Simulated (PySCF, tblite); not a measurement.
# C₇H₈BrFO: geometry, infrared bands and NMR shifts

Wanted: the infrared bands and NMR shifts of C₇H₈BrFO (`C=C[C@@H]1C=C1OC[C@@H](F)Br`), by calculation.

Computed with tblite 0.8.0 and PySCF 2.14.0, with density-fitted response routines of our own, on a single molecule in the gas phase. Atoms count from 0, in the outputs and in this text.

## (1) Starting geometry

18 atoms, charge 0, multiplicity 1; geometry from: force field or distance geometry start.

Bonds of the start (Å): C0–C1 1.34, C1–C2 1.45, C2–C3 1.50, C3–C4 1.36, C4–O5 1.39, O5–C6 1.42, C6–C7 1.49, C7–F8 1.37, C7–Br9 1.96, C4–C2 1.49, C0–H10 1.10, C0–H11 1.08, C1–H12 1.09, C2–H13 1.11, C3–H14 1.08, C6–H15 1.09, C6–H16 1.11, C7–H17 1.09.

## (2) Geometry optimisation with GFN2-xTB

The job: settings as JSON, then the geometry in Å.

```
{"job": {"kind": "relax", "xc": "GFN2-xTB", "basis": "xTB"}, "charge": 0, "multiplicity": 1}
C      3.180800     0.222300     0.475000
C      2.812800    -0.484300    -0.601700
C      1.464800    -0.569100    -1.127400
C      0.971700     0.790300    -1.534300
C      0.298000     0.143700    -0.543600
O     -0.798900     0.309000     0.301900
C     -2.033300    -0.135700    -0.243900
C     -3.199900     0.039200     0.674000
F     -3.370300     1.363700     0.984500
Br    -4.775700    -0.531600    -0.350700
H      2.457700     0.822100     1.046500
H      4.197700     0.235800     0.825700
H      3.608500    -1.053300    -1.083300
H      1.234300    -1.430800    -1.789600
H      1.114000     1.647400    -2.169100
H     -2.205100     0.444000    -1.152300
H     -1.876500    -1.192400    -0.532200
H     -3.089500    -0.614000     1.544300
```

Started as:

```console
$ OMP_NUM_THREADS=1 python probes_run.py task.json out
```

This one command runs all jobs of the session in turn.

The log of the run:

```text
step      E/eV     max force
  0    -864.88942    3.444
  1    -865.15596    2.601
  2    -865.26488    1.312
  3    -865.31617    0.516
  4    -865.35172    0.501
  5    -865.36861    0.430
  6    -865.38359    0.296
  7    -865.39894    0.242
  8    -865.41216    0.349
  9    -865.42672    0.320
 10    -865.43679    0.232
 11    -865.44496    0.178
 12    -865.45209    0.218
 13    -865.45962    0.248
 14    -865.46759    0.232
 15    -865.47575    0.190
 16    -865.48331    0.193
 17    -865.48961    0.194
 18    -865.49521    0.152
 19    -865.50056    0.191
 20    -865.50481    0.224
 21    -865.50820    0.217
 22    -865.51165    0.186
 23    -865.51518    0.154
 24    -865.51831    0.165
 25    -865.52078    0.158
 26    -865.52301    0.136
 27    -865.52583    0.161
 28    -865.52989    0.187
 29    -865.53486    0.166
 30    -865.53995    0.192
 31    -865.54540    0.187
 32    -865.55201    0.226
 33    -865.55953    0.277
 34    -865.56686    0.219
 35    -865.57304    0.226
 36    -865.57794    0.189
 37    -865.58262    0.349
 38    -865.58877    0.217
 39    -865.59824    0.132
 40    -865.60211    0.136
 41    -865.60749    0.203
 42    -865.61350    0.222
 43    -865.62112    0.278
 44    -865.62697    0.383
 45    -865.63701    0.265
 46    -865.64632    0.230
 47    -865.65384    0.221
 48    -865.66126    0.223
 49    -865.66760    0.239
 50    -865.67137    0.242
 51    -865.67645    0.196
 52    -865.68049    0.124
 53    -865.68437    0.154
 54    -865.68721    0.170
 55    -865.68976    0.128
 56    -865.69207    0.124
 57    -865.69413    0.118
 58    -865.69610    0.104
 59    -865.69784    0.098
 60    -865.69926    0.073
 61    -865.70042    0.089
 62    -865.70155    0.086
 63    -865.70271    0.081
 64    -865.70406    0.094
 65    -865.70597    0.115
 66    -865.70928    0.185
 67    -865.71372    0.197
 68    -865.71807    0.174
 69    -865.72183    0.146
 70    -865.72691    0.206
 71    -865.73202    0.229
 72    -865.74091    0.300
 73    -865.74886    0.221
 74    -865.75725    0.128
 75    -865.75929    0.163
 76    -865.76362    0.211
 77    -865.76659    0.118
 78    -865.76822    0.120
 79    -865.77028    0.135
 80    -865.77227    0.135
 81    -865.77426    0.116
 82    -865.77623    0.129
 83    -865.77842    0.105
 84    -865.78088    0.120
 85    -865.78296    0.140
 86    -865.78438    0.163
 87    -865.78604    0.088
 88    -865.78826    0.117
 89    -865.79120    0.120
 90    -865.79349    0.126
 91    -865.79592    0.108
 92    -865.79810    0.096
 93    -865.80032    0.095
 94    -865.80215    0.163
 95    -865.80341    0.097
 96    -865.80454    0.065
 97    -865.80516    0.053
 98    -865.80566    0.052
 99    -865.80646    0.058
100    -865.80709    0.045
101    -865.80761    0.049
102    -865.80811    0.063
103    -865.80866    0.064
104    -865.80925    0.064
105    -865.80982    0.062
106    -865.81049    0.075
107    -865.81151    0.084
108    -865.81302    0.093
109    -865.81499    0.105
110    -865.81713    0.160
111    -865.81926    0.142
112    -865.82131    0.100
113    -865.82300    0.096
114    -865.82468    0.107
115    -865.82626    0.105
116    -865.82790    0.096
117    -865.82940    0.079
118    -865.83037    0.064
119    -865.83112    0.078
120    -865.83172    0.056
121    -865.83250    0.059
122    -865.83311    0.067
123    -865.83398    0.070
124    -865.83479    0.069
125    -865.83553    0.063
126    -865.83622    0.068
127    -865.83679    0.063
128    -865.83724    0.036
129    -865.83750    0.038
130    -865.83770    0.036
131    -865.83790    0.029
132    -865.83812    0.027
133    -865.83830    0.027
134    -865.83844    0.024
135    -865.83854    0.026
136    -865.83867    0.031
137    -865.83884    0.034
138    -865.83905    0.033
139    -865.83928    0.033
140    -865.83946    0.025
141    -865.83963    0.036
142    -865.83981    0.043
143    -865.84010    0.045
144    -865.84032    0.038
145    -865.84063    0.044
146    -865.84095    0.046
147    -865.84134    0.045
148    -865.84174    0.037
149    -865.84207    0.039
150    -865.84229    0.041
151    -865.84248    0.043
152    -865.84269    0.046
153    -865.84294    0.047
154    -865.84325    0.051
155    -865.84370    0.053
156    -865.84440    0.052
157    -865.84529    0.060
158    -865.84615    0.066
159    -865.84658    0.079
160    -865.84689    0.062
161    -865.84717    0.040
162    -865.84732    0.019
163    -865.84737    0.013
164    -865.84739    0.012
165    -865.84740    0.009
```

Hardware: 1 thread of Arm Neoverse V1, shared host.

The steps of the relaxation: (not every step is listed)

```csv
step,energy from step 0 (eV),largest force (eV/Å)
0,0.0000,3.4442
1,-0.2665,2.6011
2,-0.3755,1.3124
3,-0.4268,0.5162
4,-0.4623,0.5007
5,-0.4792,0.4304
6,-0.4942,0.2964
7,-0.5095,0.2424
8,-0.5227,0.3488
23,-0.6258,0.1537
38,-0.6993,0.2171
53,-0.7949,0.1544
68,-0.8287,0.1742
83,-0.8890,0.1048
98,-0.9162,0.0525
113,-0.9336,0.0957
128,-0.9478,0.0359
143,-0.9507,0.0447
158,-0.9567,0.0659
160,-0.9575,0.0623
161,-0.9578,0.0398
162,-0.9579,0.0190
163,-0.9579,0.0127
164,-0.9580,0.0115
165,-0.9580,0.0094
```

Distances of close pairs at the start and the end, largest changes first:

```csv
bond,before (Å),after (Å),change (Å)
C3–C4,1.361,1.298,-0.063
C4–O5,1.395,1.334,-0.061
C6–C7,1.495,1.526,+0.031
C1–C2,1.449,1.479,+0.030
C2–H13,1.111,1.088,-0.023
C2–C3,1.502,1.525,+0.023
C0–H10,1.100,1.078,-0.022
C7–F8,1.371,1.351,-0.020
```

The end geometry stands in the next job.

## (3) Infrared spectrum with GFN2-xTB

The job: settings as JSON, then the geometry in Å.

```
{"job": {"kind": "ir", "xc": "GFN2-xTB", "basis": "xTB"}, "charge": 0, "multiplicity": 1}
C      2.296765     0.269088     0.897131
C      2.521130    -0.401455    -0.221210
C      1.636054    -0.374551    -1.406222
C      0.659400     0.776873    -1.620372
C      0.148714    -0.352901    -1.235088
O     -0.877042    -1.131423    -0.885970
C     -2.112343    -0.470124    -0.718095
C     -2.199707     0.163195     0.667365
F     -1.438392     1.277055     0.742434
Br    -4.049568     0.674148     1.040927
H      1.431226     0.901815     1.009401
H      2.967395     0.220171     1.736996
H      3.400229    -1.024454    -0.317228
H      2.042874    -0.881260    -2.278336
H      0.582166     1.808820    -1.849557
H     -2.251975     0.306371    -1.480653
H     -2.888759    -1.233351    -0.816662
H     -1.876926    -0.521700     1.458722
```

The log of the run:

```text
mode    cm-1     km/mol
  1      28.2      0.87
  2      34.0      0.38
  3      56.3      0.90
  4      71.1      0.79
  5     146.1      2.08
  6     169.7      5.71
  7     231.9      1.48
  8     268.0      5.45
  9     272.1      2.99
 10     288.8     14.78
 11     424.2      8.66
 12     449.1     21.64
 13     477.6      5.16
 14     566.9      6.98
 15     623.2     21.59
 16     685.8      1.88
 17     694.0     11.03
 18     759.5      9.83
 19     885.4      7.83
 20     894.4     14.74
 21     919.2     23.39
 22     945.3     10.82
 23    1001.0     29.69
 24    1016.7     34.90
 25    1023.8     13.96
 26    1036.1     24.68
 27    1051.9      9.35
 28    1085.4    136.70
 29    1105.8    126.13
 30    1169.2     19.27
 31    1217.9     29.82
 32    1226.9     21.27
 33    1274.9     29.50
 34    1289.3      1.38
 35    1317.7      2.44
 36    1334.5      7.41
 37    1408.4      0.95
 38    1423.0      2.33
 39    1698.1     10.01
 40    1907.2    191.08
 41    2930.3      7.11
 42    2946.8     18.13
 43    2975.5     67.52
 44    2982.4     12.96
 45    3062.0     45.11
 46    3102.0     21.83
 47    3132.1     48.68
 48    3253.7      4.94
```

Which atoms move in the most intense modes:

```csv
cm⁻¹,km/mol,atoms
1017,34.9,"H12 32 %, H10 29 %, H13 25 %"
1085,136.7,"C7 40 %, H17 23 %, F8 19 %, C6 12 %"
1106,126.1,"O5 30 %, C4 18 %, C3 18 %"
1218,29.8,"C2 27 %, H13 24 %, C4 19 %, C3 10 %"
1907,191.1,"C4 61 %, C3 29 %"
2976,67.5,H13 93 %
3062,45.1,H12 91 %
3132,48.7,"H11 72 %, H10 17 %"
```

## (4) Nuclear shieldings: PBE0/pcSseg-1

Settings changed since step 3:

```diff
@@ -1,2 +1,2 @@
-{"job": {"kind": "ir", "xc": "GFN2-xTB", "basis": "xTB"}, "charge": 0, "multiplicity": 1}
+{"job": {"kind": "nmr", "xc": "PBE0", "basis": "pcSseg-1"}, "charge": 0, "multiplicity": 1}
 C      2.296765     0.269088     0.897131
```

Level: GIAO PBE0/pcSseg-1 NMR shielding, non-relativistic, gas phase.

The log of the run:

```text
coarse grid: 73848 points
cycle   1  E = -3019.4160797856  dE =  4.492e-01  |g| = 9.688e-01  |ddm| = 3.994e+00
cycle   2  E = -3019.3340646213  dE =  8.202e-02  |g| = 1.050e+00  |ddm| = 1.212e+00
cycle   3  E = -3019.5140367113  dE = -1.800e-01  |g| = 2.449e-01  |ddm| = 8.254e-01
cycle   4  E = -3019.5236776075  dE = -9.641e-03  |g| = 5.443e-02  |ddm| = 1.649e-01
cycle   5  E = -3019.5241289459  dE = -4.513e-04  |g| = 1.519e-02  |ddm| = 5.672e-02
cycle   6  E = -3019.5241698060  dE = -4.086e-05  |g| = 7.182e-03  |ddm| = 1.866e-02
cycle   7  E = -3019.5241809913  dE = -1.119e-05  |g| = 1.290e-03  |ddm| = 6.865e-03
cycle   8  E = -3019.5241813389  dE = -3.476e-07  |g| = 4.977e-04  |ddm| = 1.549e-03
final grid: 157320 points
cycle   9  E = -3019.5242095933  dE =  1.384e-08  |g| = 7.659e-04  |ddm| = 2.050e-03
cycle  10  E = -3019.5242093583  dE =  2.350e-07  |g| = 1.246e-03  |ddm| = 1.783e-03
cycle  11  E = -3019.5242097299  dE = -3.716e-07  |g| = 1.453e-04  |ddm| = 1.105e-03
cycle  12  E = -3019.5242097345  dE = -4.588e-09  |g| = 1.973e-05  |ddm| = 1.324e-04
cycle  13  E = -3019.5242097345  dE = -7.276e-11  |g| = 6.712e-06  |ddm| = 2.359e-05
converged SCF energy = -3019.5242097345

GIAO shielding tensors (ppm)
atom      isotropic    diamagn.    paramagn.     s11        s22        s33       span
  0 C       67.030     257.171    -190.140    -52.822     73.782    180.130    232.952
  1 C       35.987     254.464    -218.476    -81.781     37.333    152.410    234.191
  2 C      156.784     252.874     -96.090    118.297    134.757    217.298     99.001
  3 C      114.910     262.016    -147.106     21.625    150.082    173.022    151.397
  4 C       41.594     251.018    -209.423    -82.352     89.770    117.365    199.717
  5 O      219.416     396.958    -177.542    130.554    213.078    314.615    184.061
  6 C      107.633     245.541    -137.908     81.130     93.438    148.330     67.200
  7 C       75.403     237.499    -162.096     34.698     81.295    110.217     75.519
  8 F      327.661     477.081    -149.421    288.795    306.560    387.626     98.830
  9 Br    2045.343    3120.089   -1074.746   1252.235   1936.845   2946.950   1694.715
 10 H       26.344      33.720      -7.376     22.903     26.046     30.083      7.180
 11 H       26.325      28.952      -2.627     24.161     25.843     28.971      4.810
 12 H       25.099      29.937      -4.838     23.850     24.463     26.984      3.133
 13 H       29.029      31.679      -2.649     22.098     27.932     37.058     14.960
 14 H       26.826      34.105      -7.279     23.445     25.140     31.892      8.447
 15 H       27.081      28.623      -1.542     22.852     27.843     30.547      7.695
 16 H       27.333      28.025      -0.692     21.135     30.053     30.810      9.676
 17 H       24.963      27.608      -2.645     20.488     25.889     28.511      8.023
```

Run time: 87 s. Hardware: 1 thread of Arm Neoverse V1, shared host; peak memory 1.1 GiB.

The references, computed at this level on geometries of the same kind, shield at (ppm): 1H TMS 31.72, 13C TMS 186.9, 19F CFCl3 170.9, 17O H2O 336.1, 79Br HBr 2622. Their shielding less the atom's gives the shift. The references are single molecules in the gas phase, so shifts against H2O, NH3, PH3, H3PO4 or CFCl3 are not on the usual liquid scales and can be off by tens of ppm.

```csv
atoms,environment,σ (ppm),δ (ppm),δ scaled to CDCl3
C1,alkene CH,36.0,150.9,145.4
C4,alkene carbon bearing oxygen,41.6,145.3,139.9
C0,terminal =CH2 carbon,67.0,119.9,115.1
C7,sp3 CH bonded to Br and F,75.4,111.5,92.1
C6,sp3 CH2 bonded to O,107.6,79.3,75.5
C3,β carbon of an enol-ether or enamine type C=C,114.9,72.0,68.4
C2,three-membered-ring carbon,156.8,30.1,27.5
H17,hydrogen on an sp3 CH bonded to Br and F,24.96,6.75,6.47
H12,hydrogen on an alkene CH,25.10,6.62,6.34
H11,hydrogen on a terminal =CH2 carbon,26.33,5.39,5.19
H10,hydrogen on a terminal =CH2 carbon,26.34,5.37,5.17
H14,hydrogen on a β carbon of an enol-ether or enamine type C=C,26.83,4.89,4.72
H15,hydrogen on an sp3 CH2 bonded to O,27.08,4.64,4.48
H16,hydrogen on an sp3 CH2 bonded to O,27.33,4.38,4.24
H13,hydrogen on a three-membered-ring carbon,29.03,2.69,2.64
O5,ether oxygen,219.4,116.7,–
F8,fluorine on an sp3 carbon,327.7,-156.7,–
Br9,bromine bonded to C,2045,577,–
```

The scaled column applies a straight-line fit of computed shieldings to shifts measured in CDCl3, with any fitted terms for Cl, Br or S neighbours, and one for carbons that bear F (root-mean-square error 0.16 ppm for H, 1.9 ppm for C).

Charges from the same density, by scheme (e):

```csv
atoms,Mulliken,IAO,Hirshfeld,ESP fit
C0,-0.17,-0.33,-0.12,-0.38
C1,-0.17,-0.15,-0.05,-0.13
C2,-0.13,-0.12,-0.05,0.03
C3,-0.14,-0.26,-0.09,-0.37
C4,0.24,0.19,0.07,0.15
O5,-0.44,-0.30,-0.09,-0.24
C6,0.08,-0.07,0.00,0.12
C7,0.17,0.13,0.08,-0.24
F8,-0.27,-0.28,-0.08,-0.07
Br9,-0.14,-0.06,-0.04,-0.06
```

Mayer bond orders: C0–C1 1.97, C1–C2 1.04, C2–C3 0.84, C3–C4 1.68, C4–O5 1.06, O5–C6 0.88, C6–C7 0.96, C7–F8 0.93, C7–Br9 1.01, C4–C2 0.98.

Ring of atoms C2, C3, C4: NICS(0) -34.1, NICS(1) -6.3, NICS(1)zz -13.3 ppm (means of both faces).

In rings of three or four atoms NICS is ruled by the nearby σ bonds, so it says little on aromaticity.

## (5) What came out

| quantity | value |
| --- | --- |
| strongest single infrared mode (GFN2-xTB) | 1907 cm⁻¹, 191 km/mol |
| zero-point energy (GFN2-xTB) | 81.3 kcal/mol |
| 13C shifts against TMS (PBE0/pcSseg-1) | 150.9, 145.3, 119.9, 111.5, 79.3, 72.0, 30.1 ppm |
| 1H shifts against TMS (PBE0/pcSseg-1) | 6.75, 6.62, 5.39, 5.37, 4.89, 4.64, 4.38, 2.69 ppm |
| 17O shifts against H2O (PBE0/pcSseg-1) | 116.7 ppm |
| 19F shifts against CFCl3 (PBE0/pcSseg-1) | -156.7 ppm |
| 79Br shifts against HBr (PBE0/pcSseg-1) | 577 ppm |

In words: The optimisation took 165 steps and gained 0.958 eV; among the close pairs (by a distance rule), C3–C4 changed most, from 1.361 to 1.298 Å. No mode is imaginary among the 48: a minimum at this level. The strongest single mode, at 1907 cm⁻¹, moves mainly C4. GFN2-xTB is a fitted tight-binding method: band positions and strengths are rough. Its intensities can rank the bands wrongly. C7 stands next to heavy halogen, whose spin-orbit shielding this run leaves out, so the computed shift lies too far downfield, most of all for carbon beside Br or I. H17 (hydrogen on an sp3 CH bonded to Br and F) lies farthest downfield among hydrogen, at 6.75 ppm; its carbon carries Br and F, an electronegative neighbour. At PBE0/pcSseg-1: The largest span, 1695 ppm, is at Br9, where the paramagnetic term is -1075 ppm. Spin-orbit coupling is left out, which matters for shieldings and couplings at and beside the heavy atoms.
